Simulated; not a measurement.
# CaZnF4: one candidate structure, part 3 of 3

Where does CaZnF4 go from the start given, zircon type (I4_1/amd, No. 141)?

DFT PBEsol, scalar-relativistic, plane waves, PAW. Earlier steps stand in the parts before.

**4. Relaxing cell and atoms**

Input file input.yaml:

```yaml
crystal:
  lattice:
    - [-3.5810573538, 3.5810573538, 3.4176390019]
    - [3.5810573538, -3.5810573538, 3.4176390019]
    - [3.5810573538, 3.5810573538, -3.4176390019]
  atoms:
    - { symbol: Ca, position: [0.75, 0.25, 0.5] }
    - { symbol: Ca, position: [0.0, 0.0, 0.0] }
    - { symbol: Zn, position: [0.25, 0.75, 0.5] }
    - { symbol: Zn, position: [0.5, 0.5, 0.0] }
    - { symbol: F, position: [0.1168805161, 0.3024914451, 0.814389071] }
    - { symbol: F, position: [0.0524914451, 0.7381023741, 0.685610929] }
    - { symbol: F, position: [0.4881023741, 0.3024914451, 0.185610929] }
    - { symbol: F, position: [0.0524914451, 0.3668805161, 0.314389071] }
    - { symbol: F, position: [0.6331194839, 0.9475085549, 0.685610929] }
    - { symbol: F, position: [0.6975085549, 0.8831194839, 0.185610929] }
    - { symbol: F, position: [0.2618976259, 0.9475085549, 0.314389071] }
    - { symbol: F, position: [0.6975085549, 0.5118976259, 0.814389071] }
basis:
  ecutwfc: 420
kpoints:
  mp_grid: { grid: [6, 6, 6] }
hamiltonian:
  xc: pbesol
scf:
  occupations: { method: gaussian, width: 0.02 }
output:
  forces: true
  stress: true
  eigenvalues: true
relax:
  adjacent_minimum: "off"
  f_tol: 0.01
  max_steps: 80
  cell: { stress_tol: 0.05 }
```

Started as:

```
> dft run input.yaml --threads 1 --pin off --max-ram 2560MiB --backend cpu --events-out ev --progress --plain --runs-dir out
```

The log of the run:

```text
Warning: RAYON_NUM_THREADS=1 ignored (pool sized by the plan → 1); use --threads N
Engine: dft, x86_64-unknown-linux-gnu
Pseudopotentials: kind: paw
Pseudopotential: Ca, paw, valence charge 10, recommended cutoff 420 eV (normal), Ca.paw
Pseudopotential: Zn, paw, valence charge 12, recommended cutoff 420 eV (normal), Zn.paw
Pseudopotential: F, paw, valence charge 7, recommended cutoff 420 eV (normal), F.paw
Functional definition: PBEsol
  exchange = pbesol_x
  correlation = pbesol_c
Crystal: 12 atoms, lattice volume = 175.311 Å³
Basis set: ecut = 420 eV, 3407 PW (Γ), exchange–correlation on 90×90×90 points (8 copies of the dense FFT grid, shifted against one another)
Bands: 62, of which v1, the nominal top of the filled ones, is band 50 counted from 1 (49 counted from 0)
Symmetry: 16 space group operations
Space group: I41/amd (ITA 141), of the structure as read, at distance tolerance 5.6e-5 Å
k-points: 30 of 216
Non-local potential: Ca, projectors of the file, l = 0: 3, l = 1: 2, l = 2: 2
Non-local potential: Zn, projectors of the file, l = 0: 2, l = 1: 2, l = 2: 3, l = 3: 1
Non-local potential: F, projectors of the file, l = 0: 2, l = 1: 2, l = 2: 1
PAW form: soft (Blöchl's): semilocal exchange-correlation on the pseudo side does not see the compensation charge
PAW frozen core: Ca, regenerated for the run's functional, and the local potential with it (the file was generated under x = pbe(κ = 0.804, μ = 0.2195149727645171), c = pbe(β = 0.06672455060314922))
PAW frozen core: Zn, regenerated for the run's functional, and the local potential with it (the file was generated under x = pbe(κ = 0.804, μ = 0.2195149727645171), c = pbe(β = 0.06672455060314922))
PAW frozen core: F, regenerated for the run's functional, and the local potential with it (the file was generated under x = pbe(κ = 0.804, μ = 0.2195149727645171), c = pbe(β = 0.06672455060314922))
PAW one-centre angular grid: Ca, 110 points (default); XC on 64 Gauss nodes
PAW one-centre angular grid: Zn, 590 points (default); XC on 64 Gauss nodes
PAW one-centre angular grid: F, 110 points (default); XC on 64 Gauss nodes
Initial density: superposition of atomic densities (neutral atoms: chi_scale 0, normalization atom), corrected by the library's trained network
Initial wavefunctions: pseudopotential atomic-orbital guess
Functional: x = pbesol(κ = 0.804, μ = 0.12345679012345678), c = pbesol(β = 0.046)
SCF iter   1: F=—  HF=-16567.268848 eV  |F-HF|=—  |Δ(HF+E_count)|=         —  Δρ=1.34e-2  dr2=1.95e-1  ethr=1.77e-3  ⟨swp⟩=7.8  Hψ=8513  notcnv=0  defer=19
preconditioner: auto → Resta (q_TF=auto, 2.485 Å⁻¹)  ε∞=4.0  [insulator: Δε(μ)=4.821 eV  Ē_g=15.856 eV  σ=0.020 eV  W_gap=1.00  n_scr=46 (ndim 8)  ℏωp=27.5 eV  f_vac=0.190  D(μ)=0.00/eV (n_scr^D=0)  ε∞_Penn≈4.0]
SCF iter   2: F=—  HF=-16567.214262 eV  |F-HF|=—  |Δ(HF+E_count)|=   5.46e-2  Δρ=2.23e-3  dr2=3.41e-3  ethr=1.95e-4  ⟨swp⟩=2.2  Hψ=3664  notcnv=0  defer=175
SCF iter   3: F=—  HF=-16567.214018 eV  |F-HF|=—  |Δ(HF+E_count)|=   2.44e-4  Δρ=8.35e-4  dr2=8.30e-4  ethr=3.41e-6  ⟨swp⟩=2.0  Hψ=2997  notcnv=0  defer=175
SCF iter   4: F=—  HF=-16567.214340 eV  |F-HF|=—  |Δ(HF+E_count)|=   3.21e-4  Δρ=4.02e-4  dr2=1.63e-4  ethr=8.30e-7  ⟨swp⟩=2.0  Hψ=3369  notcnv=0  defer=175
SCF iter   5: F=—  HF=-16567.214283 eV  |F-HF|=—  |Δ(HF+E_count)|=   5.69e-5  Δρ=9.25e-5  dr2=1.33e-5  ethr=1.63e-7  ⟨swp⟩=2.0  Hψ=2705  notcnv=0  defer=175
SCF iter   6: F=—  HF=-16567.214462 eV  |F-HF|=—  |Δ(HF+E_count)|=   1.80e-4  Δρ=2.12e-5  dr2=8.68e-7  ethr=1.33e-8  ⟨swp⟩=2.3  Hψ=3039  notcnv=0  defer=175
SCF iter   7: F=-16567.214463 eV  HF=-16567.214463 eV  |F-HF|=1.48e-8  |Δ(HF+E_count)|=   8.62e-7  Δρ=5.98e-6  dr2=5.75e-8  ethr=1.00e-10  ⟨swp⟩=9.4  Hψ=8737  notcnv=0
SCF 1 converged in 7 iterations: F = -16567.214463 eV  dr2 = 5.75e-8
relax step   1: F+E_penalty+E_count = -16567.21446322 eV  Δ(F+E_penalty+E_count) = +0.000e0 eV  max|allowed force component| = 2.808e-2 eV/Å  Δτ_max = 0.0000 Å  P = +0.049 GPa  Ω = 175.311 Å³  (7 SCF iters, dr2 threshold 1.00e-7 eV, accepted)
Crystal: 12 atoms, lattice volume = 175.302 Å³
Initial density: handed on by an earlier stage of this run
Initial wavefunctions: those handed on with the density
iter 1 solved again at ethr=2.58e-8 eV; its pass at ethr=3.10e-3 eV (dr2=2.58e-5 eV) is discarded
SCF iter   1: F=—  HF=-16567.214839 eV  |F-HF|=—  |Δ(HF+E_count)|=         —  Δρ=2.33e-4  dr2=3.02e-5  ethr=2.58e-8  ⟨swp⟩=2.2  Hψ=7060  notcnv=0
preconditioner: auto → Resta (q_TF=auto, 2.485 Å⁻¹)  ε∞=4.0  [insulator: Δε(μ)=4.927 eV  Ē_g=15.945 eV  σ=0.020 eV  W_gap=1.00  n_scr=46 (ndim 8)  ℏωp=27.5 eV  f_vac=0.187  D(μ)=0.00/eV (n_scr^D=0)  ε∞_Penn≈4.0]
SCF iter   2: F=—  HF=-16567.214850 eV  |F-HF|=—  |Δ(HF+E_count)|=   1.11e-5  Δρ=1.12e-4  dr2=7.39e-6  ethr=2.58e-8  ⟨swp⟩=2.1  Hψ=3299  notcnv=0
SCF iter   3: F=—  HF=-16567.214850 eV  |F-HF|=—  |Δ(HF+E_count)|=   1.59e-8  Δρ=2.14e-5  dr2=4.83e-7  ethr=7.39e-9  ⟨swp⟩=2.1  Hψ=3166  notcnv=0
SCF iter   4: F=-16567.214850 eV  HF=-16567.214850 eV  |F-HF|=3.98e-8  |Δ(HF+E_count)|=   2.51e-8  Δρ=8.52e-6  dr2=8.99e-8  ethr=1.01e-10  ⟨swp⟩=7.3  Hψ=8368  notcnv=0
SCF 2 converged in 4 iterations: F = -16567.214850 eV  dr2 = 8.99e-8
relax step   2: F+E_penalty+E_count = -16567.21484978 eV  Δ(F+E_penalty+E_count) = -3.866e-4 eV  max|allowed force component| = 1.661e-2 eV/Å  Δτ_max = 0.0017 Å  P = +0.025 GPa  Ω = 175.302 Å³  energy of the carried Pulay correction = +3.365e-5 eV  (4 SCF iters, dr2 threshold 1.01e-7 eV, accepted)
Crystal: 12 atoms, lattice volume = 175.273 Å³
iter 1 solved again at ethr=6.07e-8 eV; its pass at ethr=3.10e-3 eV (dr2=6.07e-5 eV) is discarded
SCF iter   1: F=—  HF=-16567.214996 eV  |F-HF|=—  |Δ(HF+E_count)|=         —  Δρ=3.59e-4  dr2=6.94e-5  ethr=6.07e-8  ⟨swp⟩=2.1  Hψ=7049  notcnv=0
preconditioner: auto → Resta (q_TF=auto, 2.485 Å⁻¹)  ε∞=4.0  [insulator: Δε(μ)=4.930 eV  Ē_g=15.944 eV  σ=0.020 eV  W_gap=1.00  n_scr=46 (ndim 8)  ℏωp=27.5 eV  f_vac=0.187  D(μ)=0.00/eV (n_scr^D=0)  ε∞_Penn≈4.0]
SCF iter   2: F=—  HF=-16567.214998 eV  |F-HF|=—  |Δ(HF+E_count)|=   2.51e-6  Δρ=1.70e-4  dr2=1.61e-5  ethr=6.07e-8  ⟨swp⟩=2.3  Hψ=3307  notcnv=0
SCF iter   3: F=—  HF=-16567.215149 eV  |F-HF|=—  |Δ(HF+E_count)|=   1.51e-4  Δρ=3.78e-5  dr2=1.42e-6  ethr=1.61e-8  ⟨swp⟩=2.0  Hψ=3253  notcnv=0
SCF iter   4: F=—  HF=-16567.215149 eV  |F-HF|=—  |Δ(HF+E_count)|=   9.73e-8  Δρ=1.35e-5  dr2=2.40e-7  ethr=1.42e-9  ⟨swp⟩=2.0  Hψ=3124  notcnv=0
SCF iter   5: F=—  HF=-16567.215149 eV  |F-HF|=—  |Δ(HF+E_count)|=   2.88e-8  Δρ=6.14e-6  dr2=4.24e-8  ethr=2.40e-10  ⟨swp⟩=2.0  Hψ=2880  notcnv=0
SCF iter   6: F=-16567.215149 eV  HF=-16567.215149 eV  |F-HF|=3.17e-9  |Δ(HF+E_count)|=   1.25e-8  Δρ=1.80e-6  dr2=3.12e-9  ethr=2.61e-11  ⟨swp⟩=6.9  Hψ=7418  notcnv=0
SCF 3 converged in 6 iterations: F = -16567.215149 eV  dr2 = 3.12e-9
relax step   3: F+E_penalty+E_count = -16567.21514906 eV  Δ(F+E_penalty+E_count) = -2.993e-4 eV  max|allowed force component| = 1.962e-3 eV/Å  Δτ_max = 0.0027 Å  P = +0.003 GPa  Ω = 175.273 Å³  energy of the carried Pulay correction = +1.501e-4 eV  (6 SCF iters, dr2 threshold 2.61e-8 eV, accepted)
Initial wavefunctions: pseudopotential atomic-orbital guess (no wavefunctions were taken with the density)
iter 1 solved again at ethr=9.66e-8 eV; its pass at ethr=3.10e-3 eV (dr2=9.66e-5 eV) is discarded
SCF iter   1: F=—  HF=-16567.214505 eV  |F-HF|=—  |Δ(HF+E_count)|=         —  Δρ=6.76e-5  dr2=1.88e-7  ethr=9.66e-8  ⟨swp⟩=3.2  Hψ=13817  notcnv=0
preconditioner: auto → Resta (q_TF=auto, 2.485 Å⁻¹)  ε∞=4.0  [insulator: Δε(μ)=4.931 eV  Ē_g=15.945 eV  σ=0.020 eV  W_gap=1.00  n_scr=46 (ndim 8)  ℏωp=27.5 eV  f_vac=0.187  D(μ)=0.00/eV (n_scr^D=0)  ε∞_Penn≈4.0]
SCF iter   2: F=—  HF=-16567.214791 eV  |F-HF|=—  |Δ(HF+E_count)|=   2.86e-4  Δρ=3.41e-5  dr2=4.88e-8  ethr=1.88e-10  ⟨swp⟩=2.0  Hψ=3311  notcnv=0
SCF iter   3: F=—  HF=-16567.214831 eV  |F-HF|=—  |Δ(HF+E_count)|=   3.96e-5  Δρ=1.54e-6  dr2=2.02e-9  ethr=4.88e-11  ⟨swp⟩=2.0  Hψ=2788  notcnv=0
SCF iter   4: F=—  HF=-16567.214831 eV  |F-HF|=—  |Δ(HF+E_count)|=   1.55e-8  Δρ=3.71e-7  dr2=1.80e-10  ethr=2.02e-12  ⟨swp⟩=2.4  Hψ=3156  notcnv=0
SCF iter   5: F=-16567.214831 eV  HF=-16567.214831 eV  |F-HF|=1.09e-10  |Δ(HF+E_count)|=  2.04e-10  Δρ=1.74e-7  dr2=5.46e-11  ethr=1.00e-12  ⟨swp⟩=4.3  Hψ=6209  notcnv=0
SCF 4 converged in 5 iterations: F = -16567.214831 eV  dr2 = 5.46e-11
relax step   4: F+E_penalty+E_count = -16567.21483094 eV  Δ(F+E_penalty+E_count) = +3.181e-4 eV  max|allowed force component| = 1.963e-3 eV/Å  Δτ_max = 0.0000 Å  P = +0.001 GPa  Ω = 175.273 Å³  stress off target by 7.40e-3 GPa  SCF on the basis re-selected at this cell (its energy is not comparable with the rows above)  (5 SCF iters)
basis re-selected at this cell: Δ(F+E_penalty+E_count) = +3.181e-4 eV, ΔP = -0.002 GPa vs the last step (what re-selecting the basis moved, of the pressure what is left beyond the Pulay correction that the steps carried, after the strain that the cell walked since its last selection, with what the two solves' SCF thresholds leave and, on support functions, any second-order correction that the steps lacked; it is no measure of the basis error at this ecutwfc). This SCF's stress stands 7.40e-3 GPa from its target on what of the cell is left free (relax.cell.stress_tol is 5.00e-2 GPa) and its largest allowed force component is 1.96e-3 eV/Å (relax.f_tol is 1.00e-2 eV/Å): within both
SCF converged after 5 iterations
Free energy (F): -16567.214831 eV
Harris-Foulkes:  -16567.214831 eV  (|F-HF|=1.09e-10)
Internal energy: -16567.214831 eV  (E = F + TS)
E sigma→0 (E₀):  -16567.214831 eV
Fermi energy:    4.180022 eV
--- Per-component energies (eV) ---
  E_band       = -642.320782
  E_kinetic    = 2466.672969
  E_local      = -10466.510108  (includes V_loc(G=0)·N_el)
  E_nonlocal   = 1967.425604
  E_hartree    = 4057.792325
  E_xc         = -1169.059590
  E_vxc        = -1253.125165  (∫ρ·V_xc dr)
  E_paw        = -6819.064779  (= ΣΔE_a)
  E_vpaw       = -1472.384210  (= ΣTr[D̂ρ^β])
  E_aug_tail   = 0.015549  (compensation charges beyond the density's cutoff)
  E_ewald      = -6606.658640
  E_core_change = 2.171840  (= ΣΔE_core)
  E_smearing   = -0.000000  (= −TS)
  E_closure    = 0.000000  (closes the sum)
  Σ components = -16567.214831   (vs F -16567.214831, Δ=0.00e0)
--- Forces (eV/Å), atoms counted from 1 ---
  atom   1  Ca     0.00000000    -0.00000000     0.00000000
  atom   2  Ca     0.00000000     0.00000000     0.00000000
  atom   3  Zn     0.00000000     0.00000000     0.00000000
  atom   4  Zn     0.00000000    -0.00000000     0.00000000
  atom   5  F      0.00000000     0.00070636     0.00196327
  atom   6  F     -0.00070636     0.00000000     0.00196327
  atom   7  F      0.00000000    -0.00070636     0.00196327
  atom   8  F      0.00070636     0.00000000     0.00196327
  atom   9  F     -0.00000000    -0.00070636    -0.00196327
  atom  10  F     -0.00070636     0.00000000    -0.00196327
  atom  11  F     -0.00000000     0.00070636    -0.00196327
  atom  12  F      0.00070636    -0.00000000    -0.00196327
  max |Σ_I F_I| component: 2.17e-18 eV/Å
--- Stress (GPa, compression-positive) ---
        0.005832       0.000000       0.000000
        0.000000       0.005832       0.000000
        0.000000      -0.000000      -0.007405
  P = ⅓ Tr σ = 0.0014 GPa (0.014 kbar)
--- Band table (eV; the first three rows and the last of 30) ---
  k-point 0: bands = ["-34.3882", "-34.3697", "-18.7598", "-18.6949", "-18.6949", "-18.6047", "-18.5368", "-18.4408", "-18.3262", "-18.3262", "-15.4881", "-15.3893", "-15.3893", "-15.2752", "-15.1336", "-15.1336", "-2.7436", "-2.4393", "-2.2342", "-2.2342", "-2.1724", "-1.9711", "-1.9711", "-1.7369", "-1.6807", "-1.4328", "-1.3343", "-1.1486", "-1.0569", "-0.8686", "-0.8686", "-0.6771", "0.0547", "0.0547", "0.2115", "0.2178", "0.4447", "0.6417", "0.6417", "0.6821", "0.6821", "0.7167", "0.7183", "0.8889", "1.1542", "1.3330", "1.4558", "1.4558", "1.7114", "1.7114", "6.6453", "9.9835", "10.6777", "10.6825", "10.6825", "11.0840", "11.0840", "11.0857", "11.5754", "11.5754", "11.6070", "12.0116"]
  k-point 1: bands = ["-34.3870", "-34.3709", "-18.7752", "-18.7360", "-18.7268", "-18.5875", "-18.5318", "-18.4009", "-18.3088", "-18.3004", "-15.5170", "-15.3804", "-15.3344", "-15.3154", "-15.1582", "-15.1285", "-2.6882", "-2.3893", "-2.2525", "-2.2457", "-2.2019", "-1.9823", "-1.9458", "-1.7511", "-1.6415", "-1.4545", "-1.3434", "-1.2116", "-1.0782", "-0.8503", "-0.6905", "-0.5860", "0.0127", "0.0762", "0.2007", "0.2828", "0.3678", "0.5649", "0.6346", "0.6672", "0.6983", "0.7101", "0.7403", "0.8465", "1.1487", "1.2640", "1.4219", "1.4690", "1.6091", "1.6673", "6.8889", "9.6705", "10.6919", "10.6923", "10.7059", "11.0426", "11.0591", "11.2552", "11.5198", "11.5658", "11.6560", "12.0839"]
  k-point 2: bands = ["-34.3836", "-34.3743", "-18.8002", "-18.7773", "-18.7611", "-18.6741", "-18.4205", "-18.3315", "-18.2861", "-18.2824", "-15.5254", "-15.3997", "-15.3496", "-15.2498", "-15.2204", "-15.1381", "-2.5525", "-2.3103", "-2.2661", "-2.2604", "-2.2479", "-2.0240", "-1.8967", "-1.7901", "-1.5484", "-1.4941", "-1.3759", "-1.3752", "-0.9199", "-0.7934", "-0.4679", "-0.3860", "-0.1009", "0.0591", "0.1934", "0.2840", "0.3943", "0.4570", "0.5280", "0.6576", "0.6784", "0.7335", "0.7534", "0.8406", "1.0901", "1.1257", "1.3572", "1.4126", "1.4800", "1.5744", "7.5100", "9.0516", "10.7403", "10.7426", "10.7921", "10.9506", "11.0313", "11.1133", "11.4622", "11.7635", "11.7813", "11.9448"]
  k-point 29: bands = ["-34.3789", "-34.3789", "-18.7132", "-18.7132", "-18.6280", "-18.6280", "-18.5476", "-18.5476", "-18.3094", "-18.3094", "-15.3819", "-15.3819", "-15.3776", "-15.3776", "-15.1399", "-15.1399", "-2.5338", "-2.5338", "-2.2839", "-2.2839", "-1.9881", "-1.9881", "-1.9706", "-1.9706", "-1.4059", "-1.4059", "-1.2914", "-1.2914", "-0.9878", "-0.9878", "-0.7260", "-0.7260", "0.3177", "0.3177", "0.3452", "0.3452", "0.4301", "0.4301", "0.5161", "0.5161", "0.5808", "0.5808", "0.9371", "0.9371", "1.0633", "1.0633", "1.2246", "1.2246", "1.6810", "1.6810", "8.4692", "8.4692", "10.3087", "10.3087", "10.8487", "10.8487", "11.1304", "11.1304", "11.4220", "11.4220", "11.4947", "11.4947"]
--- Relaxed structure (3 steps of the walk, 3 accepted, 1 SCFs on fresh bases) ---
  F+E_penalty+E_count = -16567.21483094 eV   max|allowed force component| = 1.963e-3 eV/Å   (the final SCF, on the basis selected at the relaxed cell)
  cell:  # Å, volume = 175.2727 Å³
    - [-3.5784179787187487, 3.5784179787187487, 3.421938570006464]
    - [3.5784179787187487, -3.5784179787187487, 3.421938570006464]
    - [3.5784179787187487, 3.5784179787187487, -3.421938570006464]
  atoms:
    - { symbol: Ca, position: [0.7499999999999999, 0.25, 0.49999999999999994] }
    - { symbol: Ca, position: [2.1149145592083748e-20, 2.6195151400652185e-20, 5.04600580856841e-21] }
    - { symbol: Zn, position: [0.25, 0.7499999999999999, 0.49999999999999994] }
    - { symbol: Zn, position: [0.49999999999999994, 0.49999999999999994, 5.046005808568529e-21] }
    - { symbol: F, position: [0.11677815312176393, 0.30288420224646895, 0.8138939508752947] }
    - { symbol: F, position: [0.05288420224646913, 0.738990251371174, 0.6861060491247049] }
    - { symbol: F, position: [0.488990251371174, 0.30288420224646895, 0.18610604912470505] }
    - { symbol: F, position: [0.052884202246469066, 0.36677815312176393, 0.31389395087529487] }
    - { symbol: F, position: [0.6332218468782359, 0.9471157977535309, 0.686106049124705] }
    - { symbol: F, position: [0.6971157977535306, 0.8832218468782356, 0.18610604912470505] }
    - { symbol: F, position: [0.261009748628826, 0.9471157977535309, 0.3138939508752949] }
    - { symbol: F, position: [0.6971157977535307, 0.5110097486288256, 0.8138939508752947] }
```

Wall time 50 s (1 thread of Intel Xeon Platinum 8375C at 2.90GHz (Ice Lake), shared host); peak memory 0.65 GiB.

Step by step:

```csv
step,E - E(step 1) (eV/cell),largest force component (eV/Å),pressure (GPa),volume (Å³)
1,0.0000,0.0281,0.05,175.31
2,-0.0004,0.0166,0.02,175.30
3,-0.0007,0.0020,0.00,175.27
4,-0.0004,0.0020,0.00,175.27
```

Step 1 is the start. Step 4 repeats the geometry before it on a plane-wave basis chosen anew for that cell, so its energy need not be comparable with the rows above.

Lengths and angles in the start's conventional setting:

|  | before | after | change |
| --- | --- | --- | --- |
| a (Å) | 7.162 | 7.157 | -0.1 % |
| b (Å) | 7.162 | 7.157 | -0.1 % |
| c (Å) | 6.835 | 6.844 | +0.1 % |
| volume (Å³/atom) | 14.61 | 14.61 | 0.0 % |
| shortest distance (Å) | 1.895 | 1.896 | +0.1 % |
| space group (0.01 Å) | I4_1/amd | I4_1/amd | same |

Forces and stress were held to the start's 16 operations: a distortion of lower symmetry was not tested.

**5. A further run, with the input changed**

Input file input.yaml:

```yaml
crystal:
  lattice:
    - [-3.5784179787, 3.5784179787, 3.42193857]
    - [3.5784179787, -3.5784179787, 3.42193857]
    - [3.5784179787, 3.5784179787, -3.42193857]
  atoms:
    - { symbol: Ca, position: [0.75, 0.25, 0.5] }
    - { symbol: Ca, position: [0.0, 0.0, 0.0] }
    - { symbol: Zn, position: [0.25, 0.75, 0.5] }
    - { symbol: Zn, position: [0.5, 0.5, 0.0] }
    - { symbol: F, position: [0.1167781531, 0.3028842022, 0.8138939509] }
    - { symbol: F, position: [0.0528842022, 0.7389902514, 0.6861060491] }
    - { symbol: F, position: [0.4889902514, 0.3028842022, 0.1861060491] }
    - { symbol: F, position: [0.0528842022, 0.3667781531, 0.3138939509] }
    - { symbol: F, position: [0.6332218469, 0.9471157978, 0.6861060491] }
    - { symbol: F, position: [0.6971157978, 0.8832218469, 0.1861060491] }
    - { symbol: F, position: [0.2610097486, 0.9471157978, 0.3138939509] }
    - { symbol: F, position: [0.6971157978, 0.5110097486, 0.8138939509] }
basis:
  ecutwfc: 420
kpoints:
  mp_grid: { grid: [6, 6, 6] }
hamiltonian:
  xc: pbesol
scf:
  occupations: { method: gaussian, width: 0.02 }
output:
  forces: true
  eigenvalues: true
  stress: true
total_charge: -1
```

Started as:

```
> dft run input.yaml --threads 1 --pin off --max-ram 2560MiB --backend cpu --events-out ev --progress --plain --runs-dir out
```

The log of the run (excerpt; [...] marks lines left out):

```text
Warning: RAYON_NUM_THREADS=1 ignored (pool sized by the plan → 1); use --threads N
[...]
Pseudopotentials: kind: paw
Pseudopotential: Ca, paw, valence charge 10, recommended cutoff 420 eV (normal), Ca.paw
Pseudopotential: Zn, paw, valence charge 12, recommended cutoff 420 eV (normal), Zn.paw
Pseudopotential: F, paw, valence charge 7, recommended cutoff 420 eV (normal), F.paw
Functional definition: PBEsol
[...]
Crystal: 12 atoms, lattice volume = 175.273 Å³
[...]
  atom   5  F      0.00000000    -0.52766934    -0.61210208
  atom   6  F      0.52766934    -0.00000000    -0.61210208
  atom   7  F      0.00000000     0.52766934    -0.61210208
  atom   8  F     -0.52766934     0.00000000    -0.61210208
[...]
--- Stress (GPa, compression-positive) ---
        0.519746      -0.000000       0.000000
       -0.000000       0.519746       0.000000
        0.000000       0.000000       3.725157
  P = ⅓ Tr σ = 1.5882 GPa (15.882 kbar)
--- Band table (eV; the first three rows and the last of 30) ---
[...]
```

Run time: 17 s. Hardware: 1 thread of Intel Xeon Platinum 8375C at 2.90GHz (Ice Lake), shared host; peak memory 0.64 GiB.

**6. Checking the result**

This run ends as converged. Convergence says nothing about whether the input makes sense.

In the input, total_charge is -1. With this charge the calculation describes a differently charged system.

The way back: delete total_charge (the default then holds).

```csv
run,ending,energy change,pressure (GPa),gap (eV),force (eV/Å),cycles,time
step 4,converged,-,0.0,4.93,0.00,-,50 s
altered,converged,not comparable,1.6,0.00,0.81,10,17 s
```

A change of charge puts the total energy on another scale; the pressure goes from 0.0 to 1.6 GPa, the Fermi level moves into a band, so no gap parts filled from empty levels (it was 4.93 eV) and the largest force goes from 0.00 to 0.81 eV/Å. A charged periodic cell is neutralised by a uniform background, so its energy and pressure also depend on the cell's size.

**7. Results**

This closing draws on all 3 parts. Changes of volume or cell count from the first structure of part 1.

Formation energies count from the elements, computed with the same settings in runs not shown here.

| quantity | value |
| --- | --- |
| cell (conventional) | a = 7.157 Å, b = 7.157 Å, c = 6.844 Å, α = 90.00°, β = 90.00°, γ = 90.00° |
| space group | I4_1/amd (No. 141) |
| volume | 14.61 Å³/atom |
| gap on the mesh | 4.93 eV |
| formation energy from the elements | -3.066 eV/atom |

**Reading.** The space group stayed I4_1/amd, and from the first guess the volume went from 13.88 to 14.61 Å³/atom. With -3.07 eV/atom it lies under the elements, which doesn't yet make it stable against other compounds of them.

The gaps are Kohn-Sham values of a semilocal functional, not quasiparticle or optical gaps. Such gaps usually fall short of the measured ones.
